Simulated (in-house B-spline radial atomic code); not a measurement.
# At⁺ in a hard spherical wall, part 2 of 2

What does confinement do to At⁺? The free system is solved first, then the same system inside hard walls. More than one configuration is followed.

Calculated with an in-house B-spline radial atomic code; non-relativistic PBE, spin-polarised. What does confinement do to At⁺? The free system is solved first, then the same system inside hard walls. More than one configuration is followed.

## 7. Wall at 3.23 bohr, configuration [Xe] 4f14 5d10 6s1 6p4 6d1

Settings of the run:

```ini
Z = 85
electrons = 84.0
configuration = [Xe] 4f14 5d10 6s1 6p4 6d1
hamiltonian = nr
method = pbe,pbe
spin_polarised = True
wall_radius = 3.23
```

From the record:

```text
{
  "status": "converged",
  "iterations": 9,
  "energy [hartree]": {"total": -21267.3622929, "kinetic": 21274.7337187, "nuclear": -50585.6618835, "coulomb": 8428.25648552, "xc": -384.690613654},
  "orbitals [hartree, bohr; first row names the columns]": [
    ["name", "occ", "eps", "<r>"],
    ["1s up", 1.0, -3129.2132, 0.017801],
    ["1s down", 1.0, -3129.2092, 0.017801],
    ["2s up", 1.0, -531.88607, 0.074745],
    ["2s down", 1.0, -531.88217, 0.074745],
    ["2p up", 3.0, -512.96062, 0.063094],
    ["2p down", 3.0, -512.95616, 0.063094],
    ["3s up", 1.0, -128.9069, 0.1874],
    ["3s down", 1.0, -128.9036, 0.1874],
    ["3p up", 3.0, -119.82513, 0.17812],
    ["3p down", 3.0, -119.82143, 0.17812],
    ["3d up", 5.0, -102.86988, 0.15493],
    ["3d down", 5.0, -102.86586, 0.15493],
    ["4s up", 1.0, -29.682492, 0.40662],
    ["4s down", 1.0, -29.676539, 0.40659],
    ["4p up", 3.0, -25.631789, 0.40815],
    ["4p down", 3.0, -25.625396, 0.40811],
    ["4d up", 5.0, -18.12836, 0.40945],
    ["4d down", 5.0, -18.12132, 0.40939],
    ["5s up", 1.0, -5.3322193, 0.88339],
    ["5s down", 1.0, -5.3138359, 0.88313],
    ["5p up", 3.0, -3.9098459, 0.93923],
    ["5p down", 3.0, -3.8910056, 0.9378],
    ["4f up", 7.0, -7.879685, 0.40992],
    ["4f down", 7.0, -7.8720782, 0.40978],
    ["5d up", 5.0, -1.5490946, 1.1215],
    ["5d down", 5.0, -1.5202426, 1.1104],
    ["6s up", 1.0, -0.44655277, 1.8615],
    ["6p up", 3.0, -0.014092182, 1.9348],
    ["6p down", 1.0, 0.11734664, 1.9256],
    ["6d up", 1.0, 0.81557562, 2.0006]
  ],
  "sum_r [bohr^k]": {"-1": 595.1254, "1": 46.79979, "2": 53.06371},
  "pressure [GPa]": 842.4329,
  "energy_minus_base [hartree]": 2.93183086
}
```

It took 0.12 s on 1 thread, shared host.

## 8. Wall at 1.45 bohr, configuration [Xe] 4f14 5d10 6s1 6p4 6d1

The settings differ from step 7 so:

```diff
@@ -6,2 +6,2 @@
 spin_polarised = True
-wall_radius = 3.23
+wall_radius = 1.45
```

From the record:

```text
{
  "status": "converged",
  "iterations": 9,
  "energy [hartree]": {"total": -21170.6854659, "kinetic": 21584.0295007, "nuclear": -51269.7921457, "coulomb": 8912.1065162, "xc": -397.029337133},
  "orbitals [hartree, bohr; first row names the columns]": [
    ["name", "occ", "eps", "<r>"],
    ["1s up", 1.0, -3121.2828, 0.017801],
    ["1s down", 1.0, -3121.2487, 0.017801],
    ["2s up", 1.0, -524.42734, 0.074772],
    ["2s down", 1.0, -524.39205, 0.074771],
    ["2p up", 3.0, -505.4103, 0.063121],
    ["2p down", 3.0, -505.37059, 0.063121],
    ["3s up", 1.0, -122.07312, 0.18766],
    ["3s down", 1.0, -122.04345, 0.18764],
    ["3p up", 3.0, -112.95237, 0.1784],
    ["3p down", 3.0, -112.91953, 0.1784],
    ["3d up", 5.0, -95.899923, 0.15526],
    ["3d down", 5.0, -95.864282, 0.15526],
    ["4s up", 1.0, -23.539688, 0.41078],
    ["4s down", 1.0, -23.492022, 0.41058],
    ["4p up", 3.0, -19.498819, 0.41328],
    ["4p down", 3.0, -19.447785, 0.41306],
    ["4d up", 5.0, -12.014145, 0.41751],
    ["4d down", 5.0, -11.958725, 0.41721],
    ["5s up", 1.0, -0.44643639, 0.83004],
    ["5s down", 1.0, -0.37068024, 0.82988],
    ["5p up", 3.0, 1.1062493, 0.84575],
    ["5p down", 3.0, 1.1823093, 0.84531],
    ["4f up", 7.0, -1.8180747, 0.42839],
    ["4f down", 7.0, -1.7606063, 0.42779],
    ["5d up", 5.0, 3.9612592, 0.86975],
    ["5d down", 5.0, 4.0398618, 0.86878],
    ["6s up", 1.0, 12.398629, 0.88744],
    ["6p up", 3.0, 13.839921, 0.87609],
    ["6p down", 1.0, 14.025398, 0.87588],
    ["6d up", 1.0, 16.520529, 0.85189]
  ],
  "sum_r [bohr^k]": {"-1": 603.174, "1": 37.69859, "2": 26.98577},
  "pressure [GPa]": 321658.0,
  "energy_minus_base [hartree]": 99.6086579
}
```

Run time: 0.1 s. Hardware: 1 thread, shared host.

## 9. Wall at 6.59 bohr, configuration [Kr] 4d10 4f14 5s2 5p5 5d10 6s2 6p4 6d1

Settings of the run:

```ini
Z = 85
electrons = 84.0
configuration = [Kr] 4d10 4f14 5s2 5p5 5d10 6s2 6p4 6d1
hamiltonian = nr
method = pbe,pbe
spin_polarised = True
wall_radius = 6.59
```

From the record:

```text
{
  "status": "converged",
  "iterations": 10,
  "energy [hartree]": {"total": -21265.9524765, "kinetic": 21261.4224999, "nuclear": -50500.9767538, "coulomb": 8356.80053051, "xc": -383.198753023},
  "orbitals [hartree, bohr; first row names the columns]": [
    ["name", "occ", "eps", "<r>"],
    ["1s up", 1.0, -3130.2099, 0.017801],
    ["1s down", 1.0, -3130.2022, 0.017801],
    ["2s up", 1.0, -532.84359, 0.074744],
    ["2s down", 1.0, -532.83917, 0.074744],
    ["2p up", 3.0, -513.92449, 0.063093],
    ["2p down", 3.0, -513.91744, 0.063093],
    ["3s up", 1.0, -129.84337, 0.18739],
    ["3s down", 1.0, -129.83844, 0.18739],
    ["3p up", 3.0, -120.76351, 0.17811],
    ["3p down", 3.0, -120.75741, 0.17811],
    ["3d up", 5.0, -103.81011, 0.15492],
    ["3d down", 5.0, -103.80398, 0.15492],
    ["4s up", 1.0, -30.597232, 0.40648],
    ["4s down", 1.0, -30.587977, 0.40644],
    ["4p up", 3.0, -26.546403, 0.40797],
    ["4p down", 3.0, -26.536386, 0.40792],
    ["4d up", 5.0, -19.042131, 0.40918],
    ["4d down", 5.0, -19.031271, 0.40906],
    ["4f up", 7.0, -8.7914288, 0.40916],
    ["4f down", 7.0, -8.7792783, 0.40885],
    ["5s up", 1.0, -6.1408372, 0.87478],
    ["5s down", 1.0, -6.0955378, 0.87523],
    ["5p up", 3.0, -4.6985849, 0.92541],
    ["5p down", 2.0, -4.6545184, 0.92602],
    ["5d up", 5.0, -2.2713144, 1.0813],
    ["5d down", 5.0, -2.2299081, 1.081],
    ["6s up", 1.0, -0.99464742, 2.0727],
    ["6s down", 1.0, -0.93062079, 2.0613],
    ["6p up", 3.0, -0.64821491, 2.38],
    ["6p down", 1.0, -0.57973383, 2.3855],
    ["6d up", 1.0, -0.18905683, 3.2387]
  ],
  "sum_r [bohr^k]": {"-1": 594.1291, "1": 50.72224, "2": 73.21663},
  "pressure [GPa]": 1.280701,
  "energy_minus_base [hartree]": 4.3416473
}
```

Wall time 0.13 s (1 thread, shared host).

## 10. Wall at 3.23 bohr, configuration [Kr] 4d10 4f14 5s2 5p5 5d10 6s2 6p4 6d1

The settings differ from step 9 so:

```diff
@@ -6,2 +6,2 @@
 spin_polarised = True
-wall_radius = 6.59
+wall_radius = 3.23
```

From the record:

```text
{
  "status": "converged",
  "iterations": 9,
  "energy [hartree]": {"total": -21263.7362805, "kinetic": 21271.490487, "nuclear": -50556.4731662, "coulomb": 8405.42459355, "xc": -384.178194916},
  "orbitals [hartree, bohr; first row names the columns]": [
    ["name", "occ", "eps", "<r>"],
    ["1s up", 1.0, -3129.5623, 0.017801],
    ["1s down", 1.0, -3129.5536, 0.017801],
    ["2s up", 1.0, -532.21133, 0.074745],
    ["2s down", 1.0, -532.20492, 0.074744],
    ["2p up", 3.0, -513.28997, 0.063094],
    ["2p down", 3.0, -513.28094, 0.063094],
    ["3s up", 1.0, -129.22273, 0.1874],
    ["3s down", 1.0, -129.21654, 0.18739],
    ["3p up", 3.0, -120.14212, 0.17811],
    ["3p down", 3.0, -120.13462, 0.17811],
    ["3d up", 5.0, -103.18735, 0.15493],
    ["3d down", 5.0, -103.17946, 0.15493],
    ["4s up", 1.0, -29.99035, 0.40657],
    ["4s down", 1.0, -29.978909, 0.40652],
    ["4p up", 3.0, -25.939783, 0.40808],
    ["4p down", 3.0, -25.927384, 0.40801],
    ["4d up", 5.0, -18.436078, 0.40935],
    ["4d down", 5.0, -18.422479, 0.40921],
    ["4f up", 7.0, -8.1864581, 0.40959],
    ["4f down", 7.0, -8.1713043, 0.40922],
    ["5s up", 1.0, -5.5839794, 0.87774],
    ["5s down", 1.0, -5.5315026, 0.87835],
    ["5p up", 3.0, -4.1484613, 0.93048],
    ["5p down", 2.0, -4.0976299, 0.93106],
    ["5d up", 5.0, -1.7463416, 1.0969],
    ["5d down", 5.0, -1.6970975, 1.0946],
    ["6s up", 1.0, -0.50336275, 1.8431],
    ["6s down", 1.0, -0.41321461, 1.8327],
    ["6p up", 3.0, -0.064293087, 1.92],
    ["6p down", 1.0, 0.032359086, 1.9126],
    ["6d up", 1.0, 0.76312558, 2.0008]
  ],
  "sum_r [bohr^k]": {"-1": 594.782, "1": 47.35881, "2": 54.75916},
  "pressure [GPa]": 868.853,
  "energy_minus_base [hartree]": 6.55784329
}
```

Run time: 0.1 s. Hardware: 1 thread, shared host.

## 11. Wall at 1.45 bohr, configuration [Kr] 4d10 4f14 5s2 5p5 5d10 6s2 6p4 6d1

The settings differ from step 10 so:

```diff
@@ -6,2 +6,2 @@
 spin_polarised = True
-wall_radius = 3.23
+wall_radius = 1.45
```

From the record:

```text
{
  "status": "converged",
  "iterations": 9,
  "energy [hartree]": {"total": -21159.2971321, "kinetic": 21604.1662168, "nuclear": -51277.8250543, "coulomb": 8911.35379666, "xc": -396.992091192},
  "orbitals [hartree, bohr; first row names the columns]": [
    ["name", "occ", "eps", "<r>"],
    ["1s up", 1.0, -3121.2412, 0.017802],
    ["1s down", 1.0, -3121.2112, 0.017801],
    ["2s up", 1.0, -524.40121, 0.074773],
    ["2s down", 1.0, -524.36968, 0.074772],
    ["2p up", 3.0, -505.38414, 0.063121],
    ["2p down", 3.0, -505.3459, 0.063121],
    ["3s up", 1.0, -122.06251, 0.18766],
    ["3s down", 1.0, -122.03631, 0.18765],
    ["3p up", 3.0, -112.94114, 0.17841],
    ["3p down", 3.0, -112.91088, 0.1784],
    ["3d up", 5.0, -95.885949, 0.15527],
    ["3d down", 5.0, -95.852509, 0.15527],
    ["4s up", 1.0, -23.550032, 0.4109],
    ["4s down", 1.0, -23.507624, 0.41074],
    ["4p up", 3.0, -19.509617, 0.41343],
    ["4p down", 3.0, -19.463716, 0.41324],
    ["4d up", 5.0, -12.025597, 0.41776],
    ["4d down", 5.0, -11.975175, 0.41745],
    ["4f up", 7.0, -1.8310945, 0.42896],
    ["4f down", 7.0, -1.7774587, 0.42822],
    ["5s up", 1.0, -0.48966688, 0.82983],
    ["5s down", 1.0, -0.39722726, 0.82987],
    ["5p up", 3.0, 1.0639014, 0.84548],
    ["5p down", 2.0, 1.1561099, 0.84538],
    ["5d up", 5.0, 3.9212163, 0.86933],
    ["5d down", 5.0, 4.0136502, 0.86897],
    ["6s up", 1.0, 12.377376, 0.88754],
    ["6s down", 1.0, 12.530595, 0.88684],
    ["6p up", 3.0, 13.81848, 0.87625],
    ["6p down", 1.0, 13.972608, 0.8758],
    ["6d up", 1.0, 16.498754, 0.85214]
  ],
  "sum_r [bohr^k]": {"-1": 603.2685, "1": 37.74974, "2": 27.11954},
  "pressure [GPa]": 345916.6,
  "energy_minus_base [hartree]": 110.996992
}
```

It took 0.09 s on 1 thread, shared host.

## 12. Results

What follows sums up all 2 parts.

| configuration | radius (bohr) | energy above the free system (eV) | pressure (GPa) | highest level (eV) |
| --- | --- | --- | --- | --- |
| [Xe] 4f14 5d10 6s2 6p4 | 6.59 | 0.144 | 0.5 | -13.511 (6p down) |
| [Xe] 4f14 5d10 6s2 6p4 | 3.23 | 47.983 | 717 | 2.600 (6p down) |
| [Xe] 4f14 5d10 6s2 6p4 | 1.45 | 2602.14 | 319006 | 379.83 (6p down) |
| [Xe] 4f14 5d10 6s1 6p4 6d1 | 6.59 | 18.698 | 1.46 | -4.974 (6d up) |
| [Xe] 4f14 5d10 6s1 6p4 6d1 | 3.23 | 79.779 | 842 | 22.193 (6d up) |
| [Xe] 4f14 5d10 6s1 6p4 6d1 | 1.45 | 2710.49 | 321658 | 449.55 (6d up) |
| [Kr] 4d10 4f14 5s2 5p5 5d10 6s2 6p4 6d1 | 6.59 | 118.14 | 1.28 | -5.144 (6d up) |
| [Kr] 4d10 4f14 5s2 5p5 5d10 6s2 6p4 6d1 | 3.23 | 178.45 | 869 | 20.766 (6d up) |
| [Kr] 4d10 4f14 5s2 5p5 5d10 6s2 6p4 6d1 | 1.45 | 3020.38 | 345917 | 448.95 (6d up) |

What this shows: For [Xe] 4f14 5d10 6s2 6p4 the energy above the free reference is 0.144 eV at 6.59 bohr and 2602.14 eV at 1.45 bohr, where the electrons press on it with 319006 GPa. Its highest level passes zero between 6.59 and 3.23 bohr; in smaller spheres the level is positive, pushed up by confinement, and the wall keeps the electron in. Of [Xe] 4f14 5d10 6s2 6p4 and [Xe] 4f14 5d10 6s1 6p4 6d1, the first stays lower at every radius that both share. At 1.45 bohr the lowest of all 3 is [Xe] 4f14 5d10 6s2 6p4. A hard wall is a crude model of an atom's surroundings.
